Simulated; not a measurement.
# TeW2S3: a trial structure relaxed, part 2 of 3

Where does this trial cell of TeW2S3 go when cell and atoms are let free?

DFT PBE, scalar-relativistic, plane waves, PAW.

### Step 3. Rough relaxation on the coarse mesh

input.yaml: that of step 2 with these lines changed.

```diff
@@ -25 +25,6 @@
   eigenvalues: true
+relax:
+  adjacent_minimum: "off"
+  f_tol: 0.04
+  max_steps: 70
+  cell: { stress_tol: 0.4 }
```

On the command line:

```
$ dft run input.yaml --threads 1 --pin off --max-ram 2560MiB --backend cpu --events-out ev --progress --plain --runs-dir out
```

The program printed:

```text
Warning: RAYON_NUM_THREADS=1 ignored (pool sized by the plan → 1); use --threads N
Engine: dft, x86_64-unknown-linux-gnu
Pseudopotentials: kind: paw
Pseudopotential: Te, paw, valence charge 16, recommended cutoff 420 eV (normal), Te.paw
Pseudopotential: W, paw, valence charge 14, recommended cutoff 420 eV (normal), W.paw
Pseudopotential: S, paw, valence charge 6, recommended cutoff 420 eV (normal), S.paw
Functional definition: PBE
  parameter kappa = 0.804
  parameter beta = 0.06672455060314922
  exchange = pbe_x(kappa = kappa, mu = beta*pi^2/3)
  correlation = pbe_c(beta = beta)
Crystal: 6 atoms, lattice volume = 147.008 Å³
Basis set: ecut = 420 eV, 2889 PW (Γ), exchange–correlation on 80×80×64 points (8 copies of the dense FFT grid, shifted against one another)
Bands: 38, of which v1, the nominal top of the filled ones, is band 31 counted from 1 (30 counted from 0)
Symmetry: 8 space group operations
Space group: Cmmm (ITA 65), of the structure as read, at distance tolerance 5.3e-5 Å
k-points: 21 of 64
Non-local potential: Te, projectors of the file, l = 0: 2, l = 1: 2, l = 2: 2, l = 3: 2
Non-local potential: W, projectors of the file, l = 0: 3, l = 1: 2, l = 2: 2, l = 3: 1
Non-local potential: S, projectors of the file, l = 0: 2, l = 1: 2, l = 2: 2
PAW form: soft (Blöchl's): semilocal exchange-correlation on the pseudo side does not see the compensation charge
PAW one-centre angular grid: Te, 590 points (default); XC on 64 Gauss nodes
PAW one-centre angular grid: W, 590 points (default); XC on 64 Gauss nodes
PAW one-centre angular grid: S, 110 points (default); XC on 64 Gauss nodes
Initial density: superposition of atomic densities (neutral atoms: chi_scale 0, normalization atom), corrected by the library's trained network
Initial wavefunctions: pseudopotential atomic-orbital guess
Functional: x = pbe(κ = 0.804, μ = 0.2195149727645171), c = pbe(β = 0.06672455060314922)
SCF iter   1: F=—  HF=-30427.221852 eV  |F-HF|=—  |Δ(HF+E_count)|=         —  Δρ=2.54e-2  dr2=1.89e0  ethr=1.77e-3  ⟨swp⟩=8.1  Hψ=4042  notcnv=0
preconditioner: auto → LDOS  [metal: Δε(μ)=0.010 eV  Ē_g=7.757 eV  σ=0.100 eV  W_gap=0.06  n_scr=30 (ndim 8)  ℏωp=18.4 eV  f_vac=0.037  D(μ)=6.54/eV (n_scr^D=54)  β→1.0]
SCF iter   2: F=—  HF=-30426.754044 eV  |F-HF|=—  |Δ(HF+E_count)|=   4.68e-1  Δρ=8.67e-3  dr2=8.76e-2  ethr=1.77e-3  ⟨swp⟩=3.0  Hψ=1497  notcnv=0  defer=32
SCF iter   3: F=—  HF=-30426.761474 eV  |F-HF|=—  |Δ(HF+E_count)|=   7.43e-3  Δρ=3.34e-3  dr2=2.46e-2  ethr=1.41e-4  ⟨swp⟩=2.0  Hψ=1531  notcnv=0  defer=32
SCF iter   4: F=—  HF=-30426.756988 eV  |F-HF|=—  |Δ(HF+E_count)|=   4.49e-3  Δρ=1.22e-3  dr2=3.64e-3  ethr=3.97e-5  ⟨swp⟩=2.9  Hψ=1464  notcnv=0  defer=32
SCF iter   5: F=—  HF=-30426.756160 eV  |F-HF|=—  |Δ(HF+E_count)|=   8.28e-4  Δρ=2.66e-4  dr2=3.10e-4  ethr=5.87e-6  ⟨swp⟩=2.0  Hψ=1040  notcnv=0  defer=32
SCF iter   6: F=—  HF=-30426.756109 eV  |F-HF|=—  |Δ(HF+E_count)|=   5.09e-5  Δρ=6.70e-5  dr2=1.41e-5  ethr=5.00e-7  ⟨swp⟩=2.0  Hψ=1110  notcnv=0  defer=32
SCF iter   7: F=—  HF=-30426.756239 eV  |F-HF|=—  |Δ(HF+E_count)|=   1.30e-4  Δρ=2.95e-5  dr2=2.14e-6  ethr=2.27e-8  ⟨swp⟩=2.4  Hψ=1211  notcnv=0  defer=32
SCF iter   8: F=—  HF=-30426.756239 eV  |F-HF|=—  |Δ(HF+E_count)|=   3.34e-7  Δρ=8.92e-6  dr2=2.31e-7  ethr=3.45e-9  ⟨swp⟩=2.0  Hψ=1040  notcnv=0  defer=32
SCF iter   9: F=-30426.756239 eV  HF=-30426.756239 eV  |F-HF|=1.89e-10  |Δ(HF+E_count)|=  3.27e-11  Δρ=2.27e-6  dr2=1.01e-8  ethr=1.61e-10  ⟨swp⟩=11.8  Hψ=3389  notcnv=0
SCF 1 converged in 9 iterations: F = -30426.756239 eV  dr2 = 1.01e-8
relax step   1: F+E_penalty+E_count = -30426.75623946 eV  Δ(F+E_penalty+E_count) = +0.000e0 eV  max|allowed force component| = 2.522e1 eV/Å  Δτ_max = 0.0000 Å  P = +70.936 GPa  Ω = 147.008 Å³  (9 SCF iters, dr2 threshold 1.00e-7 eV, accepted)
Crystal: 6 atoms, lattice volume = 155.122 Å³
Basis set: ecut = 420 eV, 3017 PW (Γ), exchange–correlation on 80×80×64 points (8 copies of the dense FFT grid, shifted against one another)
Initial density: handed on by an earlier stage of this run
Initial wavefunctions: those handed on with the density
SCF iter   1: F=—  HF=-30440.214356 eV  |F-HF|=—  |Δ(HF+E_count)|=         —  Δρ=2.98e-2  dr2=2.92e0  ethr=3.10e-3  ⟨swp⟩=8.6  Hψ=3752  notcnv=0
preconditioner: auto → LDOS  [metal: Δε(μ)=0.043 eV  Ē_g=7.112 eV  σ=0.100 eV  W_gap=0.24  n_scr=34 (ndim 8)  ℏωp=17.9 eV  f_vac=0.025  D(μ)=6.24/eV (n_scr^D=54)  β→1.0]
SCF iter   2: F=—  HF=-30439.782703 eV  |F-HF|=—  |Δ(HF+E_count)|=   4.32e-1  Δρ=1.91e-2  dr2=1.13e0  ethr=3.10e-3  ⟨swp⟩=3.4  Hψ=1807  notcnv=0  defer=17
SCF iter   3: F=—  HF=-30439.648262 eV  |F-HF|=—  |Δ(HF+E_count)|=   1.34e-1  Δρ=4.22e-3  dr2=7.40e-2  ethr=1.82e-3  ⟨swp⟩=3.3  Hψ=1557  notcnv=0  defer=21
SCF iter   4: F=—  HF=-30439.640427 eV  |F-HF|=—  |Δ(HF+E_count)|=   7.83e-3  Δρ=1.40e-3  dr2=7.03e-3  ethr=1.19e-4  ⟨swp⟩=1.3  Hψ=888  notcnv=0  defer=20
SCF iter   5: F=—  HF=-30439.639909 eV  |F-HF|=—  |Δ(HF+E_count)|=   5.18e-4  Δρ=4.79e-4  dr2=8.80e-4  ethr=1.13e-5  ⟨swp⟩=2.2  Hψ=1074  notcnv=0  defer=20
SCF iter   6: F=—  HF=-30439.639810 eV  |F-HF|=—  |Δ(HF+E_count)|=   9.95e-5  Δρ=2.05e-4  dr2=1.12e-4  ethr=1.42e-6  ⟨swp⟩=2.3  Hψ=1086  notcnv=0  defer=20
SCF iter   7: F=—  HF=-30439.640036 eV  |F-HF|=—  |Δ(HF+E_count)|=   2.26e-4  Δρ=8.63e-5  dr2=2.53e-5  ethr=1.80e-7  ⟨swp⟩=2.0  Hψ=1088  notcnv=0  defer=20
SCF iter   8: F=—  HF=-30439.640032 eV  |F-HF|=—  |Δ(HF+E_count)|=   3.31e-6  Δρ=3.69e-5  dr2=3.62e-6  ethr=4.07e-8  ⟨swp⟩=2.1  Hψ=1252  notcnv=0  defer=20
SCF iter   9: F=—  HF=-30439.640032 eV  |F-HF|=—  |Δ(HF+E_count)|=   9.71e-8  Δρ=1.33e-5  dr2=6.26e-7  ethr=9.68e-10  ⟨swp⟩=10.7  Hψ=3553  notcnv=0
SCF iter  10: F=-30439.640032 eV  HF=-30439.640032 eV  |F-HF|=1.99e-8  |Δ(HF+E_count)|=   5.60e-8  Δρ=2.95e-6  dr2=2.65e-8  ethr=9.68e-10  ⟨swp⟩=4.0  Hψ=2538  notcnv=0
SCF 2 converged in 10 iterations: F = -30439.640032 eV  dr2 = 2.65e-8
relax step   2: F+E_penalty+E_count = -30439.64003228 eV  Δ(F+E_penalty+E_count) = -1.288e1 eV  max|allowed force component| = 1.547e1 eV/Å  Δτ_max = 0.1921 Å  P = +37.624 GPa  Ω = 155.122 Å³  energy of the carried Pulay correction = -1.714e-3 eV  (10 SCF iters, dr2 threshold 6.00e-7 eV, accepted)
Crystal: 6 atoms, lattice volume = 160.579 Å³
Basis set: ecut = 420 eV, 3137 PW (Γ), exchange–correlation on 80×80×64 points (8 copies of the dense FFT grid, shifted against one another)
iter 1 solved again at ethr=2.43e-3 eV; its pass at ethr=3.10e-3 eV (dr2=1.51e0 eV) is discarded
SCF iter   1: F=—  HF=-30445.644679 eV  |F-HF|=—  |Δ(HF+E_count)|=         —  Δρ=2.32e-2  dr2=1.50e0  ethr=2.43e-3  ⟨swp⟩=1.0  Hψ=4669  notcnv=0
preconditioner: auto → LDOS  [metal: Δε(μ)=0.035 eV  Ē_g=6.797 eV  σ=0.100 eV  W_gap=0.20  n_scr=34 (ndim 8)  ℏωp=17.6 eV  f_vac=0.023  D(μ)=6.48/eV (n_scr^D=54)  β→1.0]
SCF iter   2: F=—  HF=-30445.344152 eV  |F-HF|=—  |Δ(HF+E_count)|=   3.01e-1  Δρ=1.16e-2  dr2=3.22e-1  ethr=2.43e-3  ⟨swp⟩=3.0  Hψ=1669  notcnv=0
SCF iter   3: F=—  HF=-30445.313171 eV  |F-HF|=—  |Δ(HF+E_count)|=   3.10e-2  Δρ=3.02e-3  dr2=3.05e-2  ethr=5.19e-4  ⟨swp⟩=2.7  Hψ=1713  notcnv=0  defer=20
SCF iter   4: F=—  HF=-30445.308390 eV  |F-HF|=—  |Δ(HF+E_count)|=   4.78e-3  Δρ=8.07e-4  dr2=2.43e-3  ethr=4.92e-5  ⟨swp⟩=2.2  Hψ=1229  notcnv=0  defer=20
SCF iter   5: F=—  HF=-30445.308340 eV  |F-HF|=—  |Δ(HF+E_count)|=   5.01e-5  Δρ=2.15e-4  dr2=1.08e-4  ethr=3.93e-6  ⟨swp⟩=2.1  Hψ=942  notcnv=0  defer=20
SCF iter   6: F=—  HF=-30445.308682 eV  |F-HF|=—  |Δ(HF+E_count)|=   3.42e-4  Δρ=6.37e-5  dr2=1.10e-5  ethr=1.74e-7  ⟨swp⟩=2.1  Hψ=1279  notcnv=0  defer=20
SCF iter   7: F=—  HF=-30445.308684 eV  |F-HF|=—  |Δ(HF+E_count)|=   1.71e-6  Δρ=2.07e-5  dr2=1.00e-6  ethr=1.77e-8  ⟨swp⟩=2.0  Hψ=1082  notcnv=0  defer=20
SCF iter   8: F=-30445.308684 eV  HF=-30445.308684 eV  |F-HF|=2.13e-7  |Δ(HF+E_count)|=   1.49e-8  Δρ=8.22e-6  dr2=2.65e-7  ethr=9.68e-10  ⟨swp⟩=9.5  Hψ=3335  notcnv=0
SCF 3 converged in 8 iterations: F = -30445.308684 eV  dr2 = 2.65e-7
relax step   3: F+E_penalty+E_count = -30445.30868367 eV  Δ(F+E_penalty+E_count) = -5.669e0 eV  max|allowed force component| = 7.557e0 eV/Å  Δτ_max = 0.1964 Å  P = +17.561 GPa  Ω = 160.579 Å³  energy of the carried Pulay correction = -2.815e-3 eV  (8 SCF iters, dr2 threshold 6.00e-7 eV, accepted)
[... from here on, the SCF cycles and remarks between the steps are left out ...]
relax step   4: F+E_penalty+E_count = -30447.39344899 eV  Δ(F+E_penalty+E_count) = -2.085e0 eV  max|allowed force component| = 1.652e0 eV/Å  Δτ_max = 0.1946 Å  P = +6.798 GPa  Ω = 165.704 Å³  energy of the carried Pulay correction = -3.815e-3 eV  (8 SCF iters, dr2 threshold 6.00e-7 eV, accepted)
relax step   5: F+E_penalty+E_count = -30447.76055769 eV  Δ(F+E_penalty+E_count) = -3.671e-1 eV  max|allowed force component| = 2.339e-1 eV/Å  Δτ_max = 0.0636 Å  P = +2.305 GPa  Ω = 173.211 Å³  energy of the carried Pulay correction = -5.222e-3 eV  (7 SCF iters, dr2 threshold 6.00e-7 eV, accepted)
relax step   6: F+E_penalty+E_count = -30447.88121966 eV  Δ(F+E_penalty+E_count) = -1.207e-1 eV  max|allowed force component| = 2.661e-1 eV/Å  Δτ_max = 0.0332 Å  P = -0.236 GPa  Ω = 179.660 Å³  energy of the carried Pulay correction = -6.380e-3 eV  (7 SCF iters, dr2 threshold 6.00e-7 eV, accepted)
relax step   7: F+E_penalty+E_count = -30447.96041906 eV  Δ(F+E_penalty+E_count) = -7.920e-2 eV  max|allowed force component| = 2.078e-1 eV/Å  Δτ_max = 0.0082 Å  P = -0.398 GPa  Ω = 180.559 Å³  energy of the carried Pulay correction = -6.538e-3 eV  (6 SCF iters, dr2 threshold 6.00e-7 eV, accepted)
relax step   8: F+E_penalty+E_count = -30448.07022508 eV  Δ(F+E_penalty+E_count) = -1.098e-1 eV  max|allowed force component| = 1.633e-1 eV/Å  Δτ_max = 0.0146 Å  P = -0.320 GPa  Ω = 179.670 Å³  energy of the carried Pulay correction = -6.382e-3 eV  (7 SCF iters, dr2 threshold 6.00e-7 eV, accepted)
relax step   9: F+E_penalty+E_count = -30448.21144594 eV  Δ(F+E_penalty+E_count) = -1.412e-1 eV  max|allowed force component| = 1.025e-4 eV/Å  Δτ_max = 0.0043 Å  P = -0.490 GPa  Ω = 177.724 Å³  energy of the carried Pulay correction = -6.037e-3 eV  (8 SCF iters, dr2 threshold 6.00e-7 eV, accepted)
relax step  10: F+E_penalty+E_count = -30448.54455567 eV  Δ(F+E_penalty+E_count) = -3.331e-1 eV  max|allowed force component| = 9.637e-1 eV/Å  Δτ_max = 0.0215 Å  P = -0.736 GPa  Ω = 173.762 Å³  energy of the carried Pulay correction = -5.323e-3 eV  (8 SCF iters, dr2 threshold 6.00e-7 eV, accepted)
relax step  11: F+E_penalty+E_count = -30449.10379008 eV  Δ(F+E_penalty+E_count) = -5.592e-1 eV  max|allowed force component| = 7.735e-2 eV/Å  Δτ_max = 0.0682 Å  P = -0.640 GPa  Ω = 166.994 Å³  energy of the carried Pulay correction = -4.061e-3 eV  (8 SCF iters, dr2 threshold 6.00e-7 eV, accepted)
relax step  12: F+E_penalty+E_count = -30449.59321666 eV  Δ(F+E_penalty+E_count) = -4.894e-1 eV  max|allowed force component| = 5.827e-1 eV/Å  Δτ_max = 0.0262 Å  P = +0.155 GPa  Ω = 160.452 Å³  energy of the carried Pulay correction = -2.790e-3 eV  (7 SCF iters, dr2 threshold 6.00e-7 eV, accepted)
relax step  13: F+E_penalty+E_count = -30449.84518441 eV  Δ(F+E_penalty+E_count) = -2.520e-1 eV  max|allowed force component| = 4.391e-1 eV/Å  Δτ_max = 0.0205 Å  P = +0.712 GPa  Ω = 154.891 Å³  energy of the carried Pulay correction = -1.666e-3 eV  (7 SCF iters, dr2 threshold 6.00e-7 eV, accepted)
relax step  14: F+E_penalty+E_count = -30449.55856218 eV  Δ(F+E_penalty+E_count) = +2.866e-1 eV  max|allowed force component| = 2.336e0 eV/Å  Δτ_max = 0.1157 Å  P = -0.110 GPa  Ω = 161.481 Å³  energy of the carried Pulay correction = -2.993e-3 eV  (7 SCF iters, dr2 threshold 6.00e-7 eV, rejected (line search))
relax step  15: F+E_penalty+E_count = -30449.83480059 eV  Δ(F+E_penalty+E_count) = +1.038e-2 eV  max|allowed force component| = 8.625e-2 eV/Å  Δτ_max = 0.0177 Å  P = -1.942 GPa  Ω = 159.047 Å³  energy of the carried Pulay correction = -2.510e-3 eV  (10 SCF iters, rejected (line search))
relax step  16: F+E_penalty+E_count = -30449.85838529 eV  Δ(F+E_penalty+E_count) = -1.320e-2 eV  max|allowed force component| = 2.840e-2 eV/Å  Δτ_max = 0.0151 Å  P = -0.017 GPa  Ω = 155.363 Å³  energy of the carried Pulay correction = -1.763e-3 eV  (8 SCF iters, accepted)
relax step  17: F+E_penalty+E_count = -30450.08182245 eV  Δ(F+E_penalty+E_count) = -2.234e-1 eV  max|allowed force component| = 3.293e-3 eV/Å  Δτ_max = 0.0000 Å  P = +1.767 GPa  Ω = 155.363 Å³  stress off target by 4.68e0 GPa  SCF on the basis re-selected at this cell (its energy is not comparable with the rows above)  (7 SCF iters)
relax step  18: F+E_penalty+E_count = -30450.13747645 eV  Δ(F+E_penalty+E_count) = -5.565e-2 eV  max|allowed force component| = 4.378e-1 eV/Å  Δτ_max = 0.0020 Å  P = +0.134 GPa  Ω = 157.403 Å³  energy of the carried Pulay correction = -2.921e-4 eV  (6 SCF iters, dr2 threshold 6.00e-7 eV, accepted)
relax step  19: F+E_penalty+E_count = -30450.18152110 eV  Δ(F+E_penalty+E_count) = -4.404e-2 eV  max|allowed force component| = 4.583e-1 eV/Å  Δτ_max = 0.0240 Å  P = -0.240 GPa  Ω = 158.571 Å³  energy of the carried Pulay correction = -4.564e-4 eV  (7 SCF iters, dr2 threshold 6.00e-7 eV, accepted)
relax step  20: F+E_penalty+E_count = -30450.11130107 eV  Δ(F+E_penalty+E_count) = +7.022e-2 eV  max|allowed force component| = 1.129e0 eV/Å  Δτ_max = 0.0458 Å  P = +0.325 GPa  Ω = 160.614 Å³  energy of the carried Pulay correction = -7.581e-4 eV  (7 SCF iters, dr2 threshold 6.00e-7 eV, rejected (line search))
relax step  21: F+E_penalty+E_count = -30450.19181258 eV  Δ(F+E_penalty+E_count) = -1.029e-2 eV  max|allowed force component| = 9.810e-2 eV/Å  Δτ_max = 0.0121 Å  P = -0.205 GPa  Ω = 159.530 Å³  energy of the carried Pulay correction = -6.015e-4 eV  (8 SCF iters, accepted)
relax step  22: F+E_penalty+E_count = -30450.19241848 eV  Δ(F+E_penalty+E_count) = -6.059e-4 eV  max|allowed force component| = 2.518e-2 eV/Å  Δτ_max = 0.0032 Å  P = +0.018 GPa  Ω = 159.232 Å³  energy of the carried Pulay correction = -5.534e-4 eV  (5 SCF iters, dr2 threshold 6.00e-7 eV, accepted)
Basis set: ecut = 420 eV, 3115 PW (Γ), exchange–correlation on 96×96×80 points (8 copies of the dense FFT grid, shifted against one another)
iter 1 solved again at ethr=1.52e-7 eV; its pass at ethr=3.10e-3 eV (dr2=9.42e-5 eV) is discarded
SCF iter   1: F=—  HF=-30450.191278 eV  |F-HF|=—  |Δ(HF+E_count)|=         —  Δρ=1.63e-4  dr2=1.64e-6  ethr=1.52e-7  ⟨swp⟩=4.0  Hψ=5707  notcnv=0
preconditioner: auto → LDOS  [metal: Δε(μ)=0.023 eV  Ē_g=7.221 eV  σ=0.100 eV  W_gap=0.13  n_scr=40 (ndim 8)  ℏωp=17.7 eV  f_vac=0.137  D(μ)=8.20/eV (n_scr^D=76)  β→1.0]
SCF iter   2: F=—  HF=-30450.193058 eV  |F-HF|=—  |Δ(HF+E_count)|=   1.78e-3  Δρ=7.99e-6  dr2=9.44e-8  ethr=2.65e-9  ⟨swp⟩=3.0  Hψ=1526  notcnv=0
SCF iter   3: F=—  HF=-30450.193058 eV  |F-HF|=—  |Δ(HF+E_count)|=   8.47e-8  Δρ=2.86e-6  dr2=2.35e-8  ethr=1.52e-10  ⟨swp⟩=2.0  Hψ=1392  notcnv=0
SCF iter   4: F=-30450.193058 eV  HF=-30450.193058 eV  |F-HF|=8.37e-11  |Δ(HF+E_count)|=   1.34e-8  Δρ=6.51e-7  dr2=1.02e-9  ethr=6.19e-12  ⟨swp⟩=5.3  Hψ=3837  notcnv=0
SCF 23 converged in 4 iterations: F = -30450.193058 eV  dr2 = 1.02e-9
relax step  23: F+E_penalty+E_count = -30450.19305806 eV  Δ(F+E_penalty+E_count) = -6.396e-4 eV  max|allowed force component| = 2.533e-2 eV/Å  Δτ_max = 0.0000 Å  P = +0.014 GPa  Ω = 159.232 Å³  stress off target by 3.60e-2 GPa  SCF on the basis re-selected at this cell (its energy is not comparable with the rows above)  (4 SCF iters)
basis re-selected at this cell: Δ(F+E_penalty+E_count) = -6.396e-4 eV, ΔP = -0.003 GPa vs the last step (what re-selecting the basis moved, of the pressure what is left beyond the Pulay correction that the steps carried, after the strain that the cell walked since its last selection, with what the two solves' SCF thresholds leave and, on support functions, any second-order correction that the steps lacked; it is no measure of the basis error at this ecutwfc). The dense FFT grid was sized anew with the basis: this SCF ran on 48×48×40 points, the steps before it on 48×48×36, so part of this shift can come from that change (see relax.cell in the input reference). This SCF's stress stands 3.60e-2 GPa from its target on what of the cell is left free (relax.cell.stress_tol is 4.00e-1 GPa) and its largest allowed force component is 2.53e-2 eV/Å (relax.f_tol is 4.00e-2 eV/Å): within both
SCF converged after 4 iterations
Free energy (F): -30450.193058 eV
Harris-Foulkes:  -30450.193058 eV  (|F-HF|=8.37e-11)
Internal energy: -30450.152055 eV  (E = F + TS)
E sigma→0 (E₀):  -30450.172556 eV
Entropy (-TS):   -0.041003 eV (-6.834 meV/atom)
Fermi energy:    8.209270 eV
--- Per-component energies (eV) ---
  E_band       = -844.381914
  E_kinetic    = 1404.427684
  E_local      = -5397.496041  (includes V_loc(G=0)·N_el)
  E_nonlocal   = -219.305527
  E_hartree    = 2426.439968
  E_xc         = -945.063423
  E_vxc        = -838.255037  (∫ρ·V_xc dr)
  E_paw        = -23589.600692  (= ΣΔE_a)
  E_vpaw       = -646.632486  (= ΣTr[D̂ρ^β])
  E_aug_tail   = -0.000297  (compensation charges beyond the density's cutoff)
  E_ewald      = -4129.553725
  E_smearing   = -0.041003  (= −TS)
  E_closure    = 0.000000  (closes the sum)
  Σ components = -30450.193058   (vs F -30450.193058, Δ=0.00e0)
--- Forces (eV/Å), atoms counted from 1 ---
  atom   1  Te    -0.00000000     0.00000000     0.00000000
  atom   2  W      0.00000000     0.02533335     0.00000000
  atom   3  W     -0.00000000    -0.02533335    -0.00000000
  atom   4  S      0.00000000     0.00000000     0.00000000
  atom   5  S     -0.00000000     0.00000000    -0.00000000
  atom   6  S     -0.00000000     0.00000000     0.00000000
  max |Σ_I F_I| component: 3.47e-18 eV/Å
--- Stress (GPa, compression-positive) ---
        0.036012      -0.000000       0.000000
       -0.000000      -0.001486      -0.000000
        0.000000      -0.000000       0.008487
  P = ⅓ Tr σ = 0.0143 GPa (0.143 kbar)
--- Band table (eV; the first three rows and the last of 21) ---
  k-point 0: bands = ["-66.3124", "-66.2115", "-31.1511", "-30.7614", "-30.6189", "-30.4918", "-30.3640", "-30.0881", "-29.2096", "-29.1681", "-29.1093", "-28.9733", "-28.9706", "-8.7560", "-7.0249", "-2.8457", "-2.2506", "-1.0880", "0.5572", "1.0432", "1.2108", "2.5664", "3.7816", "4.5894", "5.0647", "6.2388", "6.6185", "6.7791", "7.0742", "7.5482", "7.5958", "8.3043", "8.8146", "9.2361", "9.3560", "9.9132", "11.3550", "11.5109"]
  k-point 1: bands = ["-66.3124", "-66.2115", "-31.1510", "-30.7615", "-30.6189", "-30.4919", "-30.3640", "-30.0881", "-29.2095", "-29.1680", "-29.1094", "-28.9733", "-28.9706", "-8.7488", "-6.9309", "-2.9290", "-2.8440", "-1.0865", "0.5979", "1.0730", "2.4581", "2.6187", "3.8215", "4.6367", "5.0741", "6.0811", "6.0953", "6.5804", "6.9418", "7.6569", "8.3038", "8.3401", "8.7256", "8.7383", "9.3379", "9.7892", "9.9156", "12.1780"]
  k-point 2: bands = ["-66.3124", "-66.2115", "-31.1510", "-30.7615", "-30.6189", "-30.4920", "-30.3640", "-30.0881", "-29.2094", "-29.1680", "-29.1094", "-28.9733", "-28.9706", "-8.7417", "-6.8226", "-3.4436", "-2.8422", "-1.0850", "0.6399", "1.1037", "2.4327", "3.8688", "4.7088", "4.7639", "5.0783", "5.6689", "5.6763", "5.8961", "6.5432", "7.5200", "8.3686", "8.3918", "8.6664", "8.8053", "9.1359", "9.3201", "9.9179", "11.6765"]
  k-point 20: bands = ["-66.3124", "-66.2116", "-31.1451", "-30.7628", "-30.6176", "-30.4918", "-30.3642", "-30.0955", "-29.2094", "-29.1680", "-29.1094", "-28.9733", "-28.9706", "-8.5810", "-6.9897", "-3.4407", "-2.9236", "-1.4004", "1.5633", "1.6183", "2.0997", "2.4897", "4.1290", "4.6096", "5.4018", "5.6904", "6.1878", "6.5080", "6.7798", "7.4457", "8.0226", "8.2311", "8.9062", "9.3204", "10.3477", "10.4038", "10.5021", "10.5976"]
--- Relaxed structure (21 steps of the walk, 18 accepted, 2 SCFs on fresh bases) ---
  F+E_penalty+E_count = -30450.19305806 eV   max|allowed force component| = 2.533e-2 eV/Å   (the final SCF, on the basis selected at the relaxed cell)
  cell:  # Å, volume = 159.2321 Å³
    - [2.2057122051310287, -6.6515631273668925, 0.0]
    - [2.2057122051310287, 6.6515631273668925, 0.0]
    - [0.0, 0.0, 5.426603006922269]
  atoms:
    - { symbol: Te, position: [-4.635235050593287e-19, 4.635235050593289e-19, 0.5000000000000001] }
    - { symbol: W, position: [0.4072658377366256, 0.5927341622633744, 0.0] }
    - { symbol: W, position: [0.5927341622633744, 0.4072658377366256, 0.0] }
    - { symbol: S, position: [-4.635235050593289e-19, 4.635235050593287e-19, 0.0] }
    - { symbol: S, position: [0.0, 0.5, 0.0] }
    - { symbol: S, position: [0.5, 0.0, 0.0] }
```

Wall time 5.8 min (1 thread of AMD EPYC (Zen 3), shared host); peak memory 0.52 GiB.

The steps of the relaxation:

| step | energy from step 1 (eV/cell) | largest force component (eV/Å) | pressure (GPa) | volume (Å³) |
| --- | --- | --- | --- | --- |
| 1 | 0.0000 | 25.2222 | 70.94 | 147.01 |
| 2 | -12.8838 | 15.4664 | 37.62 | 155.12 |
| 3 | -18.5524 | 7.5574 | 17.56 | 160.58 |
| 4 | -20.6372 | 1.6522 | 6.80 | 165.70 |
| 5 | -21.0043 | 0.2339 | 2.30 | 173.21 |
| 6 | -21.1250 | 0.2661 | -0.24 | 179.66 |
| 7 | -21.2042 | 0.2078 | -0.40 | 180.56 |
| 8 | -21.3140 | 0.1633 | -0.32 | 179.67 |
| 9 | -21.4552 | 0.0001 | -0.49 | 177.72 |
| 10 | -21.7883 | 0.9637 | -0.74 | 173.76 |
| 11 | -22.3476 | 0.0774 | -0.64 | 166.99 |
| 12 | -22.8370 | 0.5827 | 0.15 | 160.45 |
| 13 | -23.0889 | 0.4391 | 0.71 | 154.89 |
| 14 | -22.8023 | 2.3356 | -0.11 | 161.48 |
| 15 | -23.0786 | 0.0863 | -1.94 | 159.05 |
| 16 | -23.1021 | 0.0284 | -0.02 | 155.36 |
| 17 | -23.3256 | 0.0033 | 1.77 | 155.36 |
| 18 | -23.3812 | 0.4378 | 0.13 | 157.40 |
| 19 | -23.4253 | 0.4583 | -0.24 | 158.57 |
| 20 | -23.3551 | 1.1289 | 0.32 | 160.61 |
| 21 | -23.4356 | 0.0981 | -0.20 | 159.53 |
| 22 | -23.4362 | 0.0252 | 0.02 | 159.23 |
| 23 | -23.4368 | 0.0253 | 0.01 | 159.23 |

Step 1 is the start. Steps 17, 23 each repeat the geometry before them on a plane-wave basis chosen anew, so the energy can jump there without any move. Steps 14, 15, 20 were tried and not accepted.

Lengths and angles in the start's conventional setting:

|  | before | after | change |
| --- | --- | --- | --- |
| a (Å) | 6.306 | 4.411 | -30.0 % |
| b (Å) | 9.980 | 13.303 | +33.3 % |
| c (Å) | 4.672 | 5.427 | +16.2 % |
| volume (Å³/atom) | 24.50 | 26.54 | +8.3 % |
| shortest distance (Å) | 1.729 | 2.206 | +27.5 % |
| space group (0.01 Å) | Cmmm | Cmmm | same |

Forces and stress were held to the start's 8 operations: a distortion of lower symmetry was not tested.

[end of part 2 of 3]
